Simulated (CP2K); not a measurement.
# C2H7NSi (SMILES [H]/N=C(/C)[SiH3]): MNDO

Aim: the vertical ionisation energy of C2H7NSi at MNDO, from 2 runs. 

Program for the calculation: CP2K 2026.2.

3 further runs of the same task are left out: 1 that didn't finish, 2 set aside as unsound or not needed.

### Step 1. The system as given

C2H7NSi has 11 atoms, charge 0, and is taken as a singlet. As SMILES, `[H]/N=C(/C)[SiH3]`. The shape is that of a GFN2-xTB optimisation.

Bond lengths: C1–C2 1.497 Å, C2–N3 1.262 Å, C2–Si4 1.915 Å, C1–H5 1.088 Å, C1–H6 1.087 Å, C1–H7 1.089 Å, N3–H8 1.018 Å, Si4–H9 1.464 Å, Si4–H10 1.463 Å, Si4–H11 1.463 Å. Some angles: C1–C2–N3 117.1°, C1–C2–Si4 116.3°, N3–C2–Si4 126.6°, C2–C1–H5 109.8°, C2–C1–H6 110.3°, C2–C1–H7 109.7°, C2–N3–H8 115.5°, C2–Si4–H9 108.2°, C2–Si4–H10 108.1°, C2–Si4–H11 108.2°.

### Step 2. Energy and gradient at MNDO

File job.inp:

```
&GLOBAL
  PROJECT_NAME job
  RUN_TYPE ENERGY_FORCE
  PRINT_LEVEL MEDIUM
&END GLOBAL

&FORCE_EVAL
  METHOD Quickstep
  &DFT
    CHARGE 0
    MULTIPLICITY 1
    ! Quickstep
    &QS
      METHOD MNDO
      EPS_DEFAULT 1.0E-10
      &SE
        &COULOMB
          CUTOFF [angstrom] 50
          RC_RANGE [angstrom] 0
        &END COULOMB
        &EXCHANGE
          CUTOFF [angstrom] 50
          RC_RANGE [angstrom] 0
        &END EXCHANGE
      &END SE
    &END QS
    &POISSON
      PERIODIC NONE
      POISSON_SOLVER ANALYTIC
    &END POISSON
    &SCF
      SCF_GUESS ATOMIC
      EPS_SCF 1.0E-07
      MAX_SCF 100
      &DIAGONALIZATION
        ALGORITHM STANDARD
      &END DIAGONALIZATION
      &MIXING
        METHOD DIRECT_P_MIXING
        ALPHA 0.4
      &END MIXING
    &END SCF
    &PRINT
      &MOMENTS
        PERIODIC F
        REFERENCE COM
        MAX_MOMENT 1
      &END MOMENTS
      &MO ON
        ENERGIES T
        OCCUPATION_NUMBERS T
        NDIGITS 6
        &EACH
          QS_SCF 0
        &END EACH
        ADD_LAST NUMERIC
      &END MO
      &HIRSHFELD OFF
      &END HIRSHFELD
    &END PRINT
  &END DFT
  ! atoms, cell and kinds
  &SUBSYS
    ! box in angstrom
    &CELL
      ABC [angstrom] 14 14.1 13.4
      PERIODIC NONE
    &END CELL
    &COORD
      C     -0.853090     1.245850    -0.054570
      C     -0.390710    -0.117150     0.358790
      N     -1.088340    -0.724470     1.217830
      Si     1.205780    -0.762130    -0.478280
      H     -0.073930     1.977040     0.152070
      H     -1.758770     1.515920     0.482480
      H     -1.047310     1.258470    -1.125830
      H     -0.752420    -1.649270     1.480840
      H      1.497120    -2.093250     0.056230
      H      2.288920     0.170500    -0.168400
      H      0.972750    -0.821500    -1.921160
    &END COORD
    &TOPOLOGY
      &CENTER_COORDINATES
      &END CENTER_COORDINATES
    &END TOPOLOGY
  &END SUBSYS
  &PRINT
    &FORCES ON
    &END FORCES
  &END PRINT
&END FORCE_EVAL
```

Started as:

```sh
$ OMP_NUM_THREADS=1 cp2k.psmp -i job.inp > job.out 2>&1
```

Standard output:

```text
CP2K| version string:                                       CP2K version 2026.2
[...]
 GLOBAL| Method name                                                        CP2K
[...]
 GLOBAL| Run type                                                   ENERGY_FORCE
[...]
                             - Atoms:                                         11
[...]
                             - Spherical basis functions:                     23
[...]
 Number of electrons:                                                         24
[...]
     1 P_Mix/Diag. 0.40E+00    0.0     0.82472631       -17.0034882389 -1.70E+01
[...]
    19 DIIS/Diag.  0.36E-07    0.0     0.00000005       -23.8653136332 -3.20E-13
  *** SCF run converged in    19 steps ***
  Core-core repulsion energy [eV]:                           1464.96841814870754
  Core Hamiltonian energy [eV]:                              -968.82677545281695
  Two-electron integral energy [eV]:                        -2291.09970564992273
  Electronic energy [eV]:                                   -2114.37662827777831
  Total energy [eV]:                                         -649.40821012907065
  Atomic reference energy [eV]:                               649.98762231010721
  Heat of formation [kcal/mol]:                                13.36156337381253
[...]
 SE_DIPOLE| Moment [Debye]         -1.72741981       0.24430597       1.16146885
 SE_DIPOLE| Derivative [a.u.]       0.00000000       0.00000000       0.00000000
 ENERGY| Total FORCE_EVAL ( QS ) energy [hartree]            -23.865313633161733
 FORCES| Atomic forces [hartree/bohr]
 FORCES|   Atom     x               y               z               |f|
 FORCES|      1  2.13906073E-03 -9.52925171E-03  3.29170467E-03   1.03061893E-02
 FORCES|      2  6.79500686E-02 -7.44614349E-03 -4.69300627E-02   8.29161483E-02
 FORCES|      3 -2.75781680E-02 -3.20504695E-02  3.85081733E-02   5.71897487E-02
 FORCES|      4 -1.12423699E-02  6.08870167E-03  5.15642307E-03   1.37859301E-02
 FORCES|      5  1.11440860E-02  1.36176897E-02  4.27318853E-03   1.81077957E-02
 FORCES|      6 -1.53477185E-02  1.17860705E-02  5.15930175E-03   2.00270396E-02
 FORCES|      7 -5.12990875E-03  1.51754809E-03 -1.69891249E-02   1.78114930E-02
 FORCES|      8 -8.32797221E-04  8.14694738E-03 -3.90930754E-03   9.07463434E-03
 FORCES|      9 -5.06698743E-03  2.85388352E-02 -1.23620959E-02   3.15112819E-02
 FORCES|     10 -2.22159610E-02 -2.10830319E-02 -7.10918806E-03   3.14417511E-02
 FORCES|     11  6.18069560E-03  4.13104057E-04  3.09109878E-02   3.15255582E-02
 FORCES| Sum    -1.52655666E-16  2.77555756E-17  4.68375339E-16
 FORCES| Total atomic force                                       4.93406103E-16
[...]
```

It took 0.28 s on 1 thread of Arm Neoverse V1, shared host.

### Step 3. The doublet cation at the same level

File mol.inp:

```
&GLOBAL
 PROJECT mol
 RUN_TYPE ENERGY_FORCE
 PRINT_LEVEL MEDIUM
&END GLOBAL

&FORCE_EVAL
 METHOD Quickstep
 &DFT
  CHARGE 1
  MULTIPLICITY 2
  UNRESTRICTED_KOHN_SHAM T
  &QS
   METHOD MNDO
   EPS_DEFAULT 1.0E-10
   &SE
    &COULOMB
     CUTOFF [angstrom] 50
     RC_RANGE [angstrom] 0
    &END COULOMB
    &EXCHANGE
     CUTOFF [angstrom] 50
     RC_RANGE [angstrom] 0
    &END EXCHANGE
   &END SE
  &END QS
  &POISSON
   PERIODIC NONE
   POISSON_SOLVER ANALYTIC
  &END POISSON
  &SCF
   SCF_GUESS ATOMIC
   EPS_SCF 1.0E-07
   MAX_SCF 50
   &OT
    MINIMIZER DIIS
    PRECONDITIONER FULL_ALL
   &END OT
   &OUTER_SCF
    EPS_SCF 1.0E-07
    MAX_SCF 10
   &END OUTER_SCF
  &END SCF
  &PRINT
   &MOMENTS
    PERIODIC F
    REFERENCE COM
    MAX_MOMENT 1
   &END MOMENTS
   &MO_CUBES
    NLUMO 1
    NHOMO -1
    WRITE_CUBE F
   &END MO_CUBES
   &HIRSHFELD OFF
   &END HIRSHFELD
  &END PRINT
 &END DFT
 &SUBSYS
  &CELL
   ABC 14 14.1 13.4
   PERIODIC NONE
  &END CELL
  &COORD
   C     -0.853090     1.245850    -0.054570
   C     -0.390710    -0.117150     0.358790
   N     -1.088340    -0.724470     1.217830
   Si     1.205780    -0.762130    -0.478280
   H     -0.073930     1.977040     0.152070
   H     -1.758770     1.515920     0.482480
   H     -1.047310     1.258470    -1.125830
   H     -0.752420    -1.649270     1.480840
   H      1.497120    -2.093250     0.056230
   H      2.288920     0.170500    -0.168400
   H      0.972750    -0.821500    -1.921160
  &END COORD
  &TOPOLOGY
   &CENTER_COORDINATES
   &END CENTER_COORDINATES
  &END TOPOLOGY
 &END SUBSYS
 &PRINT
  &FORCES ON
  &END FORCES
 &END PRINT
&END FORCE_EVAL
```

Started as:

```sh
$ OMP_NUM_THREADS=1 cp2k.psmp -i mol.inp > mol.out 2>&1
```

Standard output (excerpt; [...] marks lines left out):

```text
CP2K| version string:                                       CP2K version 2026.2
[...]
 GLOBAL| Method name                                                        CP2K
[...]
 GLOBAL| Run type                                                   ENERGY_FORCE
[...]
                             - Atoms:                                         11
[...]
                             - Spherical basis functions:                     23
[...]
 Number of electrons:                                                         12
[...]
     1 OT DIIS     0.15E+00    0.0     0.17946389       -18.6701389329 -1.87E+01
[...]
    13 OT DIIS     0.15E+00    0.0     0.00000007       -23.5201649850 -4.77E-12
  *** SCF run converged in    13 steps ***
  Core-core repulsion energy [eV]:                           1464.96841814870754
  Core Hamiltonian energy [eV]:                              -940.35047386986616
  Two-electron integral energy [eV]:                        -2329.26836411084832
  Electronic energy [eV]:                                   -2104.98465592529010
  Total energy [eV]:                                         -640.01623777658278
  Atomic reference energy [eV]:                               649.98762231010721
  Heat of formation [kcal/mol]:                               229.94560820414625
[...]
 SE_DIPOLE| Moment [Debye]          0.53264599       0.81232697      -0.84405313
 SE_DIPOLE| Derivative [a.u.]       0.00000000       0.00000000       0.00000000
 *** WARNING in qs_scf_post_se.F:140 :: Printing of MO cube files not ***
 *** implemented for Semi-Empirical method.                           ***
 ENERGY| Total FORCE_EVAL ( QS ) energy [hartree]            -23.520164985008208
[...]
```

Run time: 1.2 s. Hardware: 1 thread of Arm Neoverse V1, shared host.

### Step 4. Outcome

Level: MNDO.

| quantity | value |
| --- | --- |
| singlet C2H7NSi: total energy | -23.86531 Eh |
| singlet C2H7NSi: dipole moment | 2.10 D |
| singlet C2H7NSi: HOMO energy | -9.98 eV |
| singlet C2H7NSi: heat of formation at this unrelaxed shape | 13.4 kcal/mol |
| singlet C2H7NSi: largest force on an atom | 4.264 eV/Å |
| doublet cation: total energy | -23.52016 Eh |
| doublet cation: heat of formation at this unrelaxed shape | 229.9 kcal/mol |
| doublet cation: largest force on an atom | 3.780 eV/Å |
| vertical ionisation energy (to the doublet cation) | 9.392 eV |

**Reading.** Removing an electron at fixed nuclei costs 9.39 eV (906 kJ/mol). The largest force (singlet C2H7NSi) is 4.26 eV/Å: the shape isn't a stationary point for this species at this level.
